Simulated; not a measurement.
A first try at vertical spin-state energies of BH₅SSeSi, SMILES SB[SiH2][SeH], using the program, Python API.

The script reads `bh5ssesi.xyz`:
```text
9

S    -1.82830    1.12970    0.19060
B    -0.34930    0.72700   -0.82020
Si    0.93940   -0.48440   -0.09440
Se    0.06860   -2.49230    0.33490
H    -1.22400    2.25920    0.76490
H    -0.18270    1.21290   -1.89290
H     1.52810    0.07430    1.17650
H     2.10750   -0.64550   -1.05050
H    -0.97090   -1.82730    1.37400
```

Script `bh5ssesi.py`:
```python
'''Gap between spin states of BH5SSeSi at one geometry.'''

import dft as az


def main() -> None:
    system = az.Crystal.molecule_from_extxyz('bh5ssesi.xyz')

    calculation = (
        system.calculation()
        .basis(gaussian='def2-SVPD')
        .functional('b3lyp')
    )
    found = {}
    for unpaired in [0, 2]:
        rep = calculation.spin('collinear', total=unpaired).run(outdir='tmp', threads=1).report
        s = unpaired / 2
        found[unpaired] = rep['free_energy_ev']
        print(f'2S+1 = {unpaired + 1}: E = {found[unpaired]:.5f} eV, <S^2> = {abs(rep["mean_field"]["state"]["spin_squared"]):.3f} (pure state {s * (s + 1):.2f})')
    lowest = min(found, key=found.get)
    for unpaired, e in found.items():
        print(f'multiplicity {unpaired + 1}: {96.485332 * (e - found[lowest]):.1f} kJ/mol above the lowest')


if __name__ == '__main__':
    main()
```

```console
$ python bh5ssesi.py
Traceback (most recent call last):
  File "bh5ssesi.py", line 26, in <module>
    main()
    ~~~~^^
  File "bh5ssesi.py", line 16, in main
    rep = calculation.spin('collinear', total=unpaired).run(outdir='tmp', threads=1).report
          ~~~~~~~~~~~~~~~~~~~~~~~~~~~~~~~~~~~~~~~~~~~~~~~~~^^^^^^^^^^^^^^^^^^^^^^^^^
TypeError: Calculation.run() got an unexpected keyword argument 'outdir'
$ echo $?
1
```

Find the fault and give the corrected script.

The fault: run() has no such keyword. The correction:

```diff
--- before
+++ after
@@ -15,3 +15,3 @@
     for unpaired in [0, 2]:
-        rep = calculation.spin('collinear', total=unpaired).run(outdir='tmp', threads=1).report
+        rep = calculation.spin('collinear', total=unpaired).run(threads=1).report
         s = unpaired / 2
```

After the fix:

Output of `python bh5ssesi.py`:
```text
2S+1 = 1: E = -84808.18055 eV, <S^2> = 0.000 (pure state 0.00)
2S+1 = 3: E = -84806.19570 eV, <S^2> = 2.007 (pure state 2.00)
multiplicity 1: 0.0 kJ/mol above the lowest
multiplicity 3: 191.5 kJ/mol above the lowest
```

Caveats:
- Total energies depend on the basis set; only differences at equal settings carry meaning.
- The geometry is a force-field or estimated start, not a minimum of this method, and the basis set is short of its limit. All parts are taken at fixed geometry, without zero-point energy.
- b3lyp holds the VWN-RPA fit, as in Gaussian; the form of ORCA and Turbomole is b3lyp5.
- Run time: 38 s on 1 thread of Arm Neoverse V2 (shared host), peak memory 0.61 GiB.

(Lines on the test bed's own set-up are left out of the output.)
